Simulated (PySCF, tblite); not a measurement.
# ClGeH₅S₃Si, a small molecule taken as a stand-in for a surface group (GeS unit): NMR shifts, core binding energies and electronic excitations, part 2 of 2

tblite 0.8.0 and PySCF 2.14.0. Atoms count from 0, parts from 1. Earlier steps stand in the parts before.

### 5 Core holes by ΔSCF: SCAN, X2C

What the job is given:

```
{"job": {"kind": "xps", "holes": 5}, "charge": 0, "multiplicity": 1}
S      0.716248    -2.465387    -0.266599
Ge     0.447070    -0.334431     0.309332
S      2.481292     0.507203     0.649822
S     -0.687266    -0.020582     2.201668
Si    -0.738599     0.763634    -1.442759
Cl    -2.752731     0.322909    -1.154288
H      1.308174    -2.798157     0.902132
H      2.019907     1.562591     1.358435
H     -1.881039    -0.091272     1.566091
H     -0.330183     0.289079    -2.793989
H     -0.554006     2.236593    -1.321981
```

Level: delta-SCF UKS SCAN, pcX-2 on the ionised atom, pcseg-1 elsewhere, spin-free X2C.

What it wrote:

```text
ground state, core basis on atom 0 (S), 184 functions
  cycle   1  E = -4046.22690789  |g| = 4.57e-01
  cycle   2  E = -4046.11274785  |g| = 7.47e-01
  cycle   3  E = -4046.28740602  |g| = 1.05e-01
  cycle   4  E = -4046.29086929  |g| = 3.85e-02
  cycle   5  E = -4046.29130043  |g| = 8.56e-03
  cycle   6  E = -4046.29132752  |g| = 2.99e-03
  cycle   7  E = -4046.29132646  |g| = 9.09e-04
  cycle   8  E = -4046.29132641  |g| = 4.20e-04
  E(ground) = -4046.48933762 Eh
hole in S 2p of atom 0
  cycle   1  E = -4039.59736301  |g| = 1.53e+00
  cycle   2  E = -4037.34250377  |g| = 1.97e+00
  cycle   3  E = -4039.44429884  |g| = 8.58e-01
  cycle   4  E = -4040.04248454  |g| = 1.38e-01
  cycle   5  E = -4040.04396003  |g| = 1.19e-01
  cycle   6  E = -4040.05327518  |g| = 4.19e-02
  cycle   7  E = -4040.05427143  |g| = 1.83e-02
  cycle   8  E = -4040.05451505  |g| = 4.53e-03
  cycle   9  E = -4040.05452865  |g| = 1.59e-03
  cycle  10  E = -4040.05453130  |g| = 7.21e-04
  cycle  11  E = -4040.05453052  |g| = 4.24e-04
  E(ion) = -4040.26035500 Eh   <S^2> = 0.7532   hole on atom = 1.001   binding energy = 169.499 eV
  2p3/2 = 169.253 eV   2p1/2 = 170.498 eV
ground state, core basis on atom 2 (S), 184 functions
  cycle   1  E = -4046.29060896  |g| = 4.06e-01
  cycle   2  E = -4046.29003762  |g| = 5.78e-02
  cycle   3  E = -4046.28824452  |g| = 9.19e-02
  cycle   4  E = -4046.29119047  |g| = 7.66e-03
  cycle   5  E = -4046.29119919  |g| = 3.77e-03
  cycle   6  E = -4046.29120618  |g| = 7.46e-04
  cycle   7  E = -4046.29120744  |g| = 1.36e-04
  E(ground) = -4046.48925440 Eh
hole in S 2p of atom 2
  cycle   1  E = -4039.59239905  |g| = 1.53e+00
  cycle   2  E = -4037.48336036  |g| = 1.95e+00
  cycle   3  E = -4039.45570095  |g| = 8.50e-01
  cycle   4  E = -4040.04290954  |g| = 1.18e-01
  cycle   5  E = -4040.04600662  |g| = 8.70e-02
  cycle   6  E = -4040.05030062  |g| = 4.06e-02
  cycle   7  E = -4040.05135680  |g| = 1.19e-02
  cycle   8  E = -4040.05144250  |g| = 4.03e-03
  cycle   9  E = -4040.05144869  |g| = 1.67e-03
  cycle  10  E = -4040.05144886  |g| = 6.51e-04
  cycle  11  E = -4040.05144998  |g| = 3.52e-04
  E(ion) = -4040.25663580 Eh   <S^2> = 0.7529   hole on atom = 1.001   binding energy = 169.598 eV
  2p3/2 = 169.352 eV   2p1/2 = 170.598 eV
ground state, core basis on atom 3 (S), 184 functions
  cycle   1  E = -4046.29047178  |g| = 4.06e-01
  cycle   2  E = -4046.28984635  |g| = 5.93e-02
  cycle   3  E = -4046.28787001  |g| = 9.57e-02
  cycle   4  E = -4046.29106380  |g| = 7.57e-03
  cycle   5  E = -4046.29107485  |g| = 3.20e-03
  cycle   6  E = -4046.29108040  |g| = 6.23e-04
  cycle   7  E = -4046.29107720  |g| = 1.56e-04
  E(ground) = -4046.48928601 Eh
hole in S 2p of atom 3
  cycle   1  E = -4039.59588338  |g| = 1.53e+00
  cycle   2  E = -4037.32207450  |g| = 1.98e+00
  cycle   3  E = -4039.37775479  |g| = 9.09e-01
  cycle   4  E = -4040.04647637  |g| = 1.23e-01
  cycle   5  E = -4040.05096309  |g| = 8.17e-02
  cycle   6  E = -4040.05520644  |g| = 2.67e-02
  cycle   7  E = -4040.05569641  |g| = 7.51e-03
  cycle   8  E = -4040.05572183  |g| = 4.43e-03
  cycle   9  E = -4040.05573537  |g| = 1.39e-03
  cycle  10  E = -4040.05573542  |g| = 5.02e-04
  cycle  11  E = -4040.05573397  |g| = 2.21e-04
  E(ion) = -4040.26196392 Eh   <S^2> = 0.7533   hole on atom = 1.001   binding energy = 169.454 eV
  2p3/2 = 169.203 eV   2p1/2 = 170.447 eV
ground state, core basis on atom 4 (Si), 184 functions
  cycle   1  E = -4046.24028876  |g| = 2.89e-01
  cycle   2  E = -4046.23994343  |g| = 5.58e-02
  cycle   3  E = -4046.23901994  |g| = 7.04e-02
  cycle   4  E = -4046.24064785  |g| = 1.32e-02
  cycle   5  E = -4046.24069900  |g| = 2.51e-03
  cycle   6  E = -4046.24070415  |g| = 3.35e-04
  E(ground) = -4046.41086585 Eh
hole in Si 2p of atom 4
  cycle   1  E = -4041.91160994  |g| = 1.24e+00
  cycle   2  E = -4039.35813651  |g| = 2.10e+00
  cycle   3  E = -4041.90034539  |g| = 6.58e-01
  cycle   4  E = -4042.23698457  |g| = 1.85e-01
  cycle   5  E = -4042.24656152  |g| = 1.25e-01
  cycle   6  E = -4042.25682447  |g| = 3.06e-02
  cycle   7  E = -4042.25743276  |g| = 1.01e-02
  cycle   8  E = -4042.25749552  |g| = 4.34e-03
  cycle   9  E = -4042.25750800  |g| = 1.56e-03
  cycle  10  E = -4042.25751029  |g| = 4.78e-04
  E(ion) = -4042.43695294 Eh   <S^2> = 0.7523   hole on atom = 1.002   binding energy = 108.136 eV
  2p3/2 = 107.874 eV   2p1/2 = 108.500 eV
ground state, core basis on atom 5 (Cl), 184 functions
  cycle   1  E = -4046.33085031  |g| = 4.85e-01
  cycle   2  E = -4046.33085420  |g| = 5.06e-02
  cycle   3  E = -4046.33047545  |g| = 5.27e-02
  cycle   4  E = -4046.33125690  |g| = 1.40e-02
  cycle   5  E = -4046.33130682  |g| = 4.28e-03
  cycle   6  E = -4046.33131281  |g| = 6.09e-04
  cycle   7  E = -4046.33131350  |g| = 1.27e-04
  E(ground) = -4046.52698233 Eh
hole in Cl 2p of atom 5
  cycle   1  E = -4038.24999930  |g| = 1.70e+00
  cycle   2  E = -4036.82046997  |g| = 1.71e+00
  cycle   3  E = -4038.08903835  |g| = 8.61e-01
  cycle   4  E = -4038.70621418  |g| = 1.57e-01
  cycle   5  E = -4038.71601856  |g| = 1.14e-01
  cycle   6  E = -4038.72334525  |g| = 4.56e-02
  cycle   7  E = -4038.72473139  |g| = 1.39e-02
  cycle   8  E = -4038.72485529  |g| = 4.49e-03
  cycle   9  E = -4038.72486812  |g| = 1.71e-03
  cycle  10  E = -4038.72486988  |g| = 4.04e-04
  E(ion) = -4038.92936151 Eh   <S^2> = 0.7519   hole on atom = 1.001   binding energy = 206.742 eV
  2p3/2 = 206.160 eV   2p1/2 = 207.814 eV
```

Run time: 53 s. Hardware: 1 thread of Arm Neoverse V1, shared host; peak memory 0.67 GiB.

Binding energies by hole, beside the orbital energy of the ground state; the difference holds orbital relaxation and, for a density functional, its self-interaction error:

```tsv
hole	stands for	environment	ΔSCF (eV; 2p as the shell's mean)	−ε (eV)	⟨S²⟩
S2p on S0	S0	sulfur bonded to Ge, H	169.67	158.5	0.753
S2p on S2	S2	sulfur bonded to Ge, H	169.77	158.6	0.753
S2p on S3	S3	sulfur bonded to Ge, H	169.62	158.5	0.753
Si2p on Si4	Si4	silicon bonded to Cl, Ge, 2 H	108.08	97.8	0.752
Cl2p on Cl5	Cl5	chlorine bonded to Si	206.71	193.9	0.752
```

With the spin-orbit splitting: S0 2p3/2 169.25, 2p1/2 170.50 eV; S2 2p3/2 169.35, 2p1/2 170.60 eV; S3 2p3/2 169.20, 2p1/2 170.45 eV; Si4 2p3/2 107.87, 2p1/2 108.50 eV; Cl5 2p3/2 206.16, 2p1/2 207.81 eV. The table gives each 2p level as the mean over the whole 2p shell (two parts 2p3/2, one part 2p1/2), which differs a little from the single hole in the log.

### 6 Excited states and response: CAM-B3LYP/def2-SVPD

Settings changed since step 5:

```diff
@@ -1,2 +1,2 @@
-{"job": {"kind": "xps", "holes": 5}, "charge": 0, "multiplicity": 1}
+{"job": {"kind": "uv", "xc": "CAM-B3LYP", "basis": "def2-SVPD", "nstates": 6, "ntriplets": 2, "ip": true}, "charge": 0, "multiplicity": 1}
 S      0.716248    -2.465387    -0.266599
```

With the program's defaults for keys left out, this is: TDDFT CAM-B3LYP/def2-SVPD, vertical, gas phase, core orbitals frozen in the response.

What it wrote:

```text
coarse grid: 51456 points
cycle   1  E = -4023.6339666596  dE = -2.574e-01  |g| = 6.172e-01  |ddm| = 4.230e+00
cycle   2  E = -4023.6239919157  dE =  9.975e-03  |g| = 7.152e-01  |ddm| = 2.731e+00
cycle   3  E = -4023.7303080729  dE = -1.063e-01  |g| = 4.705e-02  |ddm| = 1.726e+00
cycle   4  E = -4023.7309685247  dE = -6.605e-04  |g| = 1.951e-02  |ddm| = 1.204e-01
cycle   5  E = -4023.7310985460  dE = -1.300e-04  |g| = 4.262e-03  |ddm| = 6.660e-02
cycle   6  E = -4023.7311051447  dE = -6.599e-06  |g| = 1.436e-03  |ddm| = 1.153e-02
final grid: 98808 points
cycle   7  E = -4023.7310855170  dE = -4.649e-07  |g| = 1.191e-03  |ddm| = 5.119e-03
cycle   8  E = -4023.7310855930  dE = -7.603e-08  |g| = 1.119e-03  |ddm| = 3.843e-03
cycle   9  E = -4023.7310860016  dE = -4.085e-07  |g| = 1.404e-04  |ddm| = 1.859e-03
cycle  10  E = -4023.7310860059  dE = -4.296e-09  |g| = 3.442e-05  |ddm| = 3.934e-04
cycle  11  E = -4023.7310860069  dE = -9.841e-10  |g| = 1.169e-05  |ddm| = 1.624e-04
converged SCF energy = -4023.7310860069

Static polarisability (au): isotropic 138.696, principal 131.719 134.165 150.203

Singlet excitations
state   eV       nm        f      main configurations
  1   5.1913    238.8   0.03387   H->L 0.68, H-1->L 0.16
  2   5.2931    234.2   0.03023   H-1->L 0.46, H->L+1 0.22, H->L 0.10
  3   5.5344    224.0   0.02414   H-2->L 0.34, H->L+1 0.31, H-1->L 0.13
  4   5.7209    216.7   0.00257   H-2->L 0.39, H->L+1 0.29
  5   6.0045    206.5   0.01409   H-1->L+1 0.57, H-1->L+2 0.20
  6   6.0551    204.8   0.01625   H->L+2 0.31, H-1->L+2 0.28, H-1->L+1 0.11

Triplet excitations (Tamm-Dancoff, eV): 4.7178 4.8256
Vertical ionisation energy (delta-SCF) = 9.3691 eV
Vertical electron affinity (delta-SCF) = -0.2059 eV
```

It took 6 min on 1 thread of Arm Neoverse V1, shared host; peak memory 1.2 GiB.

Frontier orbitals and where they lie:

```tsv
orbital	eV	atoms
HOMO−3	-10.19	S2 31 %, Ge1 17 %, Cl5 16 %
HOMO−2	-9.36	S3 30 %, S0 28 %, S2 22 %
HOMO−1	-8.91	S0 46 %, S3 20 %, S2 19 %
HOMO	-8.72	S3 32 %, S2 29 %, S0 10 %
LUMO	-0.31	S3 24 %, S0 18 %, Ge1 17 %
LUMO+1	-0.19	Si4 26 %, Cl5 18 %, Ge1 17 %
LUMO+2	0.29	S0 26 %, Ge1 16 %, Si4 16 %
```

With each of the 6 states as a Gaussian band of 0.4 eV half-width at 1/e, the curve within the window shown has maxima at 233 nm (ε 3,300) L/(mol cm). Beyond the last state computed it falls off for lack of states. The curve at chosen wavelengths:

nm, ε (L/mol/cm) and a bar:
```
      195        664 ####
      198        947 #######
      201       1220 ##########
      204       1452 ############
      207       1634 ##############
      210       1787 ###############
      213       1947 #################
      216       2144 ###################
      219       2386 #####################
      222       2658 ########################
      225       2925 ###########################
      228       3140 #############################
      231       3263 ##############################
      233       3279 ##############################
      236       3199 #############################
      239       2999 ###########################
      242       2703 ########################
      245       2344 #####################
      248       1960 #################
      251       1582 #############
      254       1235 ##########
      257        935 #######
      260        687 ####
      263        491 ###
      266        342 #
      269        232
```

Further results of this job:

```tsv
property	computed
dipole moment (D)	1.14
polarisability (Å³)	20.55
HOMO–LUMO gap (eV)	8.40
−ε(HOMO) (eV)	8.72
```

### 7 Results

This closing draws on all 2 parts.

```
                                      quantity                                             value
                                   point group                                                C1
          rotational constants (main isotopes)                              1.15, 0.61, 0.59 GHz
    $^{1}$H shifts against TMS (PBE0/pcSseg-1)                  5.30, 5.10, 2.19, 1.36, 1.14 ppm
   $^{33}$S shifts against CS2 (PBE0/pcSseg-1)                              -130, -145, -168 ppm
$^{73}$Ge shifts against GeMe4 (PBE0/pcSseg-1)                                           103 ppm
  $^{29}$Si shifts against TMS (PBE0/pcSseg-1)                                         -14.7 ppm
  $^{35}$Cl shifts against HCl (PBE0/pcSseg-1)                                           -72 ppm
              S2p binding energies, SCAN/pcX-2                S2 169.77, S0 169.67, S3 169.62 eV
             Si2p binding energies, SCAN/pcX-2                                     Si4 108.08 eV
             Cl2p binding energies, SCAN/pcX-2                                     Cl5 206.71 eV
          lowest singlet (CAM-B3LYP/def2-SVPD)                       5.19 eV (239 nm), f = 0.034
                                lowest triplet                                           4.72 eV
             vertical ionisation energy (ΔSCF)                                           9.37 eV
             vertical electron affinity (ΔSCF)  -0.21 eV (unbound: the value hangs on the basis)
```

**Reading.** The start of the PBE0/def2-SVP relaxation was shaken at random by about 0.01 Å, so part of the energy gained, and of the first lengths quoted, undoes that. The optimisation took 18 steps and gained 0.329 eV; among the close pairs (by a distance rule), Si4–Cl5 changed most, from 2.002 to 2.082 Å (PBE0/def2-SVP). At SCAN/pcX-2: S2 (sulfur bonded to Ge, H) binds its S2p electron 0.15 eV more tightly than S3 (sulfur bonded to Ge, H). The lowest singlet, at 5.19 eV, is HOMO→LUMO 0.68, HOMO−1→LUMO 0.16 and is weak. The lowest triplet lies 0.47 eV below the lowest singlet (triplets in Tamm-Dancoff, singlets in full TDDFT). The orbital energy would give 8.72 eV for ionisation, ΔSCF gives 9.37 eV. Spin-orbit coupling is left out, which matters for shieldings and couplings at and beside the heavy atoms. A capped cluster stands for the solid here, so long-range fields and strain are missing, and bands or shifts of the capping hydrogens have no counterpart in it.
